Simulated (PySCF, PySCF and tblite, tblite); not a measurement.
# C₅H₁₁NS: a path driven as ring inversion, and NMR exchange, part 2 of 4

PySCF and tblite. Atoms count from 0. Earlier steps stand in the parts before.

## Step 13: Saddle search, leg 3

What the job is given:

```
{"job": {"xc": "GFN2-xTB", "basis": "xTB", "kind": "saddle"}, "charge": 0, "multiplicity": 1}
C     -2.153144    -0.285865     0.484021
N     -0.993016    -0.132732    -0.369932
C     -0.203589     1.043385    -0.018519
C      1.230006     0.940854    -0.527869
C      2.030352     0.001253     0.358835
S      1.128564    -1.566419     0.680315
C     -0.241008    -1.323163    -0.548210
H     -1.908371    -0.738116     1.454260
H     -2.594167     0.694393     0.655382
H     -2.885749    -0.911535    -0.026127
H     -0.167003     1.173979     1.076217
H     -0.705346     1.916505    -0.448281
H      1.697350     1.927499    -0.502561
H      1.231843     0.600844    -1.564170
H      2.186632     0.452572     1.340038
H      2.999147    -0.243749    -0.076810
H      0.224554    -1.350534    -1.534526
H     -0.877055    -2.199170    -0.432062
```

Standard output:

```text
step      E/eV     max force
  0    -611.78181   0.0483
  1    -611.79904   0.1042
  2    -611.78967   0.0443
  3    -611.79857   0.0554
  4    -611.80428   0.0820
  5    -611.80721   0.1002
  6    -611.80835   0.0441
  7    -611.80770   0.0142
  8    -611.80651   0.0216
  9    -611.80519   0.0413
 10    -611.80220   0.1071
 11    -611.80481   0.0057
 12    -611.80347   0.0226
 13    -611.80427   0.0057
 14    -611.80375   0.0073
 15    -611.80326   0.0073
 16    -611.80262   0.0068
 17    -611.80184   0.0159
 18    -611.80124   0.0162
 19    -611.80085   0.0184
 20    -611.80068   0.0140
 21    -611.80070   0.0010
lowest wavenumbers (cm-1): -55.2 132.8 204.3 287.8 336.4 363.2
```

Point group C1; 1 imaginary mode, 55i cm⁻¹, carried by C4, C2, C0. Steps downhill from it reached both ends.

## Step 14: Shieldings, start: PBE0/pcSseg-1

What the job is given:

```
{"job": {"kind": "nmr", "xc": "PBE0", "basis": "pcSseg-1", "pop": false}, "charge": 0, "multiplicity": 1}
C     -1.826044    -0.040697     0.813899
N     -1.070271    -0.095379    -0.420257
C     -0.155013     1.012599    -0.624161
C      1.090243     0.986333     0.273058
C      1.907785    -0.276290     0.047050
S      0.937415    -1.758900     0.477020
C     -0.475448    -1.353053    -0.666196
H     -1.220663    -0.276177     1.697935
H     -2.250662     0.954823     0.926914
H     -2.638769    -0.764142     0.753495
H     -0.708797     1.940213    -0.462820
H      0.160286     0.983388    -1.673101
H      0.793601     1.042278     1.322200
H      1.706423     1.859293     0.046156
H      2.792795    -0.298642     0.681077
H      2.210858    -0.367347    -0.998542
H     -0.065959    -1.385362    -1.677276
H     -1.196540    -2.156623    -0.528108
```

Standard output:

```text
coarse grid: 14936 points
cycle   1  E = -649.5226969922  dE =  8.107e-01  |g| = 3.138e-01  |ddm| = 3.735e+00
cycle   2  E = -649.5304163778  dE = -7.719e-03  |g| = 2.890e-01  |ddm| = 7.054e-01
cycle   3  E = -649.5512695709  dE = -2.085e-02  |g| = 5.504e-02  |ddm| = 3.172e-01
cycle   4  E = -649.5518671830  dE = -5.976e-04  |g| = 1.994e-02  |ddm| = 7.956e-02
cycle   5  E = -649.5519511647  dE = -8.398e-05  |g| = 7.296e-03  |ddm| = 3.047e-02
cycle   6  E = -649.5519620990  dE = -1.093e-05  |g| = 1.595e-03  |ddm| = 7.959e-03
cycle   7  E = -649.5519626357  dE = -5.367e-07  |g| = 5.064e-04  |ddm| = 2.192e-03
final grid: 137872 points
cycle   8  E = -649.5962487610  dE = -5.663e-05  |g| = 9.601e-03  |ddm| = 4.122e-02
cycle   9  E = -649.5962306059  dE =  1.816e-05  |g| = 1.276e-02  |ddm| = 2.127e-02
cycle  10  E = -649.5962718936  dE = -4.129e-05  |g| = 1.302e-03  |ddm| = 1.386e-02
cycle  11  E = -649.5962722636  dE = -3.700e-07  |g| = 3.361e-04  |ddm| = 1.585e-03
cycle  12  E = -649.5962722849  dE = -2.132e-08  |g| = 8.496e-05  |ddm| = 3.320e-04
cycle  13  E = -649.5962722864  dE = -1.446e-09  |g| = 3.173e-05  |ddm| = 1.171e-04
cycle  14  E = -649.5962722866  dE = -2.444e-10  |g| = 4.351e-06  |ddm| = 3.405e-05
converged SCF energy = -649.5962722866

GIAO shielding tensors (ppm)
atom      isotropic    diamagn.    paramagn.     s11        s22        s33       span
  0 C      146.298     246.917    -100.619    118.198    135.285    185.410     67.212
  1 N      224.942     323.996     -99.054    193.703    232.093    249.029     55.326
  2 C      129.191     245.498    -116.307    114.699    118.118    154.756     40.057
  3 C      165.070     248.544     -83.474    144.448    169.177    181.585     37.138
  4 C      150.261     248.901     -98.640    144.651    148.426    157.706     13.055
  5 S      564.179    1055.744    -491.565    404.395    572.902    715.241    310.847
  6 C      121.752     247.781    -126.029     92.101    124.621    148.533     56.432
  7 H       28.130      29.810      -1.681     24.271     28.054     32.064      7.793
  8 H       29.640      29.873      -0.233     25.623     27.316     35.983     10.360
  9 H       29.472      29.342       0.129     25.140     26.560     36.714     11.574
 10 H       28.848      30.969      -2.121     23.930     28.033     34.580     10.650
 11 H       28.672      31.063      -2.390     24.213     27.806     33.997      9.784
 12 H       29.770      30.719      -0.948     26.784     28.677     33.850      7.066
 13 H       30.785      30.079       0.706     25.934     28.034     38.385     12.451
 14 H       29.095      29.421      -0.326     23.619     26.843     36.824     13.205
 15 H       28.791      30.256      -1.464     23.881     27.911     34.582     10.701
 16 H       26.967      30.384      -3.417     20.499     27.760     32.641     12.142
 17 H       27.914      30.418      -2.504     22.403     27.041     34.299     11.896
```

It took 27 s on 1 thread of Arm Neoverse V1, shared host; peak memory 0.84 GiB.

This run: HOMO -6.06 eV, LUMO 1.15 eV; dipole 1.81 D.

## Step 15: Shieldings, saddle of leg 2: PBE0/pcSseg-1

What the job is given:

```
{"job": {"kind": "nmr", "xc": "PBE0", "basis": "pcSseg-1", "pop": false}, "charge": 0, "multiplicity": 1}
C     -1.866289     0.040869     0.740058
N     -1.060474    -0.060533    -0.455703
C     -0.124887     1.029380    -0.645688
C      1.131775     0.963539     0.237927
C      1.930358    -0.325678     0.007607
S      1.194124    -1.362779    -1.300826
C     -0.472802    -1.380893    -0.586833
H     -1.296251    -0.098681     1.672311
H     -2.340975     1.020146     0.762757
H     -2.645962    -0.719746     0.699355
H     -0.657975     1.962614    -0.455705
H      0.178604     1.021516    -1.696554
H      0.835401     1.027043     1.286911
H      1.751052     1.832814     0.013937
H      1.970350    -0.941311     0.907720
H      2.947786    -0.123429    -0.320431
H     -1.084384    -1.996192    -1.253387
H     -0.389452    -1.888679     0.386545
```

Standard output:

```text
coarse grid: 14936 points
cycle   1  E = -649.5060751383  dE =  8.117e-01  |g| = 3.196e-01  |ddm| = 3.774e+00
cycle   2  E = -649.5111953731  dE = -5.120e-03  |g| = 3.091e-01  |ddm| = 7.464e-01
cycle   3  E = -649.5346744543  dE = -2.348e-02  |g| = 6.292e-02  |ddm| = 3.738e-01
cycle   4  E = -649.5354479958  dE = -7.735e-04  |g| = 2.151e-02  |ddm| = 8.410e-02
cycle   5  E = -649.5355411980  dE = -9.320e-05  |g| = 6.449e-03  |ddm| = 2.646e-02
cycle   6  E = -649.5355495901  dE = -8.392e-06  |g| = 1.578e-03  |ddm| = 6.969e-03
final grid: 137872 points
cycle   7  E = -649.5798549259  dE = -4.215e-05  |g| = 1.005e-02  |ddm| = 3.500e-02
cycle   8  E = -649.5798367640  dE =  1.816e-05  |g| = 1.311e-02  |ddm| = 2.175e-02
cycle   9  E = -649.5798802931  dE = -4.353e-05  |g| = 9.593e-04  |ddm| = 1.351e-02
cycle  10  E = -649.5798804984  dE = -2.053e-07  |g| = 2.517e-04  |ddm| = 1.127e-03
cycle  11  E = -649.5798805109  dE = -1.248e-08  |g| = 6.719e-05  |ddm| = 2.343e-04
cycle  12  E = -649.5798805118  dE = -8.824e-10  |g| = 2.533e-05  |ddm| = 1.023e-04
converged SCF energy = -649.5798805118

GIAO shielding tensors (ppm)
atom      isotropic    diamagn.    paramagn.     s11        s22        s33       span
  0 C      143.847     246.809    -102.961    110.438    135.010    186.094     75.656
  1 N      244.163     324.029     -79.866    187.516    265.875    279.098     91.582
  2 C      137.568     245.446    -107.878    122.778    127.177    162.748     39.970
  3 C      168.944     248.345     -79.401    151.599    168.876    186.358     34.759
  4 C      154.631     248.960     -94.329    134.971    156.889    172.033     37.063
  5 S      558.708    1055.254    -496.545    459.137    525.590    691.398    232.261
  6 C      125.794     246.479    -120.685    102.915    120.458    154.009     51.094
  7 H       29.443      30.686      -1.243     24.480     28.643     35.205     10.725
  8 H       29.518      29.785      -0.267     24.905     26.771     36.878     11.973
  9 H       29.388      29.229       0.159     25.063     26.363     36.740     11.677
 10 H       29.560      31.049      -1.489     24.775     28.575     35.328     10.553
 11 H       27.473      30.116      -2.643     24.224     25.122     33.072      8.848
 12 H       29.866      31.295      -1.429     26.045     28.538     35.016      8.971
 13 H       30.487      30.280       0.207     24.607     28.599     38.254     13.647
 14 H       28.818      29.926      -1.108     22.985     28.114     35.354     12.369
 15 H       29.158      29.280      -0.122     23.520     27.098     36.857     13.337
 16 H       27.446      29.086      -1.641     21.265     26.308     34.764     13.499
 17 H       28.326      30.582      -2.256     22.216     29.383     33.380     11.164
```

Wall time 25 s (1 thread of Arm Neoverse V1, shared host); peak memory 0.86 GiB.

Key values: HOMO -5.86 eV, LUMO 1.04 eV; dipole 2.12 D.

## Step 16: Shieldings, end: PBE0/pcSseg-1

What the job is given:

```
{"job": {"kind": "nmr", "xc": "PBE0", "basis": "pcSseg-1", "pop": false}, "charge": 0, "multiplicity": 1}
C     -2.171911    -0.295691     0.457994
N     -1.014397    -0.127036    -0.395073
C     -0.238411     1.046925    -0.001111
C      1.208977     0.973803    -0.476790
C      2.014829    -0.034847     0.335367
S      1.042989    -1.531092     0.761359
C     -0.238737    -1.305771    -0.553700
H     -1.897640    -0.545251     1.492689
H     -2.741251     0.632756     0.459601
H     -2.799721    -1.089554     0.056856
H     -0.235266     1.154365     1.096297
H     -0.733500     1.925744    -0.426838
H      1.670757     1.956482    -0.359140
H      1.229816     0.725703    -1.538851
H      2.315382     0.391417     1.292561
H      2.906725    -0.356552    -0.203610
H      0.301942    -1.295104    -1.500775
H     -0.869314    -2.191679    -0.512274
```

Standard output:

```text
coarse grid: 14936 points
cycle   1  E = -649.5167005341  dE =  8.063e-01  |g| = 3.049e-01  |ddm| = 3.758e+00
cycle   2  E = -649.5244819791  dE = -7.781e-03  |g| = 2.786e-01  |ddm| = 6.807e-01
cycle   3  E = -649.5437582758  dE = -1.928e-02  |g| = 5.410e-02  |ddm| = 3.064e-01
cycle   4  E = -649.5442984106  dE = -5.401e-04  |g| = 2.331e-02  |ddm| = 8.022e-02
cycle   5  E = -649.5444142350  dE = -1.158e-04  |g| = 6.557e-03  |ddm| = 3.130e-02
cycle   6  E = -649.5444228618  dE = -8.627e-06  |g| = 1.582e-03  |ddm| = 6.983e-03
final grid: 137872 points
cycle   7  E = -649.5880610620  dE = -3.763e-05  |g| = 1.015e-02  |ddm| = 3.212e-02
cycle   8  E = -649.5880436543  dE =  1.741e-05  |g| = 1.302e-02  |ddm| = 2.126e-02
cycle   9  E = -649.5880868970  dE = -4.324e-05  |g| = 1.143e-03  |ddm| = 1.353e-02
cycle  10  E = -649.5880871954  dE = -2.983e-07  |g| = 2.571e-04  |ddm| = 1.323e-03
cycle  11  E = -649.5880872076  dE = -1.220e-08  |g| = 7.199e-05  |ddm| = 2.397e-04
cycle  12  E = -649.5880872085  dE = -9.670e-10  |g| = 3.137e-05  |ddm| = 9.896e-05
converged SCF energy = -649.5880872085

GIAO shielding tensors (ppm)
atom      isotropic    diamagn.    paramagn.     s11        s22        s33       span
  0 C      143.387     246.433    -103.047    111.276    132.098    186.786     75.511
  1 N      229.620     323.816     -94.196    190.664    241.593    256.602     65.938
  2 C      134.077     246.969    -112.891    115.260    127.572    159.400     44.140
  3 C      163.530     247.742     -84.213    153.884    167.132    169.573     15.690
  4 C      156.330     248.644     -92.313    137.384    164.277    167.331     29.947
  5 S      566.684    1055.884    -489.200    424.188    500.253    775.610    351.423
  6 C      129.903     248.562    -118.659     97.738    131.284    160.687     62.949
  7 H       29.135      29.707      -0.572     24.865     28.172     34.368      9.502
  8 H       29.603      29.290       0.313     25.284     26.915     36.610     11.326
  9 H       29.653      29.379       0.274     24.858     26.891     37.211     12.353
 10 H       29.583      31.507      -1.924     26.105     28.763     33.881      7.776
 11 H       28.748      30.694      -1.946     23.412     27.556     35.276     11.865
 12 H       30.003      29.372       0.631     24.631     27.555     37.823     13.192
 13 H       29.718      31.136      -1.418     26.350     26.841     35.961      9.611
 14 H       29.089      29.901      -0.812     23.705     27.119     36.442     12.737
 15 H       28.575      29.090      -0.515     22.323     27.141     36.262     13.939
 16 H       26.885      31.063      -4.177     20.999     26.332     33.325     12.325
 17 H       28.534      31.056      -2.522     22.992     27.980     34.629     11.637
```

Wall time 26 s (1 thread of Arm Neoverse V1, shared host); peak memory 0.85 GiB.

Key values: HOMO -6.04 eV, LUMO 1.07 eV; dipole 1.68 D.

## Step 17: Single-point energy, saddle of leg 1: PBE0/pcSseg-1

What the job is given:

```
{"job": {"kind": "sp", "xc": "PBE0", "basis": "pcSseg-1", "pop": false}, "charge": 0, "multiplicity": 1}
C     -1.536142    -0.112755     0.974875
N     -1.101141    -0.104900    -0.405930
C     -0.216491     0.984431    -0.761794
C      1.049776     1.073077     0.102602
C      1.784679    -0.251944     0.344798
S      1.113615    -1.801642    -0.394550
C     -0.639615    -1.339278    -0.894732
H     -0.749614    -0.408361     1.680100
H     -1.889255     0.883649     1.235315
H     -2.365402    -0.813153     1.071766
H     -0.771278     1.923154    -0.672151
H      0.055552     0.848428    -1.811632
H      0.772112     1.493097     1.071582
H      1.730768     1.777840    -0.376536
H      1.848635    -0.456225     1.414599
H      2.799381    -0.206716    -0.049508
H     -0.624497    -1.327495    -1.986173
H     -1.261084    -2.161205    -0.542630
```

Standard output:

```text
coarse grid: 14936 points
cycle   1  E = -649.5073841641  dE =  7.803e-01  |g| = 3.072e-01  |ddm| = 3.738e+00
cycle   2  E = -649.5173864457  dE = -1.000e-02  |g| = 2.671e-01  |ddm| = 7.097e-01
cycle   3  E = -649.5352033218  dE = -1.782e-02  |g| = 5.327e-02  |ddm| = 3.009e-01
cycle   4  E = -649.5357599322  dE = -5.566e-04  |g| = 1.855e-02  |ddm| = 7.099e-02
cycle   5  E = -649.5358356032  dE = -7.567e-05  |g| = 6.639e-03  |ddm| = 2.815e-02
cycle   6  E = -649.5358450359  dE = -9.433e-06  |g| = 1.416e-03  |ddm| = 6.855e-03
final grid: 137872 points
cycle   7  E = -649.5809242559  dE = -5.634e-05  |g| = 9.777e-03  |ddm| = 3.617e-02
cycle   8  E = -649.5809090781  dE =  1.518e-05  |g| = 1.240e-02  |ddm| = 1.997e-02
cycle   9  E = -649.5809482640  dE = -3.919e-05  |g| = 1.164e-03  |ddm| = 1.275e-02
cycle  10  E = -649.5809485608  dE = -2.968e-07  |g| = 3.480e-04  |ddm| = 1.478e-03
cycle  11  E = -649.5809485832  dE = -2.245e-08  |g| = 8.306e-05  |ddm| = 2.965e-04
cycle  12  E = -649.5809485845  dE = -1.319e-09  |g| = 3.163e-05  |ddm| = 1.168e-04
cycle  13  E = -649.5809485848  dE = -2.458e-10  |g| = 5.401e-06  |ddm| = 3.577e-05
converged SCF energy = -649.5809485848
```

Run time: 14 s. Hardware: 1 thread of Arm Neoverse V1, shared host; peak memory 0.64 GiB.

In short: HOMO -5.95 eV, LUMO 0.96 eV; dipole 2.27 D.

Single-point energy, minimum 1: PBE0/pcSseg-1:

What the job is given:

```
{"job": {"kind": "sp", "xc": "PBE0", "basis": "pcSseg-1", "pop": false}, "charge": 0, "multiplicity": 1}
C     -1.528804    -0.115477     0.999658
N     -1.043868    -0.117152    -0.362375
C     -0.223261     1.011795    -0.737501
C      1.118499     1.097063     0.020196
C      1.685267    -0.279822     0.363039
S      1.298049    -1.533025    -0.899750
C     -0.566257    -1.345512    -0.881753
H     -0.762603    -0.287022     1.765610
H     -1.992439     0.851950     1.190439
H     -2.292382    -0.886903     1.098407
H     -0.796581     1.928291    -0.577147
H     -0.029267     0.914704    -1.808932
H      0.985619     1.653091     0.951002
H      1.829944     1.643859    -0.599719
H      1.300096    -0.653098     1.312401
H      2.772227    -0.255395     0.422748
H     -0.836259    -1.440201    -1.937318
H     -0.970668    -2.190016    -0.324572
```

Standard output:

```text
coarse grid: 14936 points
cycle   1  E = -649.5109337662  dE =  7.988e-01  |g| = 3.113e-01  |ddm| = 3.758e+00
cycle   2  E = -649.5186449235  dE = -7.711e-03  |g| = 2.866e-01  |ddm| = 7.285e-01
cycle   3  E = -649.5391307956  dE = -2.049e-02  |g| = 5.564e-02  |ddm| = 3.290e-01
cycle   4  E = -649.5397376705  dE = -6.069e-04  |g| = 2.061e-02  |ddm| = 8.068e-02
cycle   5  E = -649.5398307649  dE = -9.309e-05  |g| = 6.742e-03  |ddm| = 3.080e-02
cycle   6  E = -649.5398401104  dE = -9.346e-06  |g| = 1.579e-03  |ddm| = 7.201e-03
final grid: 137872 points
cycle   7  E = -649.5846109706  dE = -4.556e-05  |g| = 9.700e-03  |ddm| = 3.524e-02
cycle   8  E = -649.5845941738  dE =  1.680e-05  |g| = 1.262e-02  |ddm| = 2.062e-02
cycle   9  E = -649.5846345875  dE = -4.041e-05  |g| = 1.130e-03  |ddm| = 1.319e-02
cycle  10  E = -649.5846348694  dE = -2.818e-07  |g| = 3.091e-04  |ddm| = 1.416e-03
cycle  11  E = -649.5846348871  dE = -1.774e-08  |g| = 7.655e-05  |ddm| = 2.928e-04
cycle  12  E = -649.5846348882  dE = -1.145e-09  |g| = 3.031e-05  |ddm| = 1.202e-04
cycle  13  E = -649.5846348885  dE = -2.278e-10  |g| = 4.690e-06  |ddm| = 3.591e-05
converged SCF energy = -649.5846348885
```

Wall time 14 s (1 thread of Arm Neoverse V1, shared host); peak memory 0.64 GiB.

Key values: HOMO -5.92 eV, LUMO 1.13 eV; dipole 2.17 D.

(Part 2 of 4 ends here.)
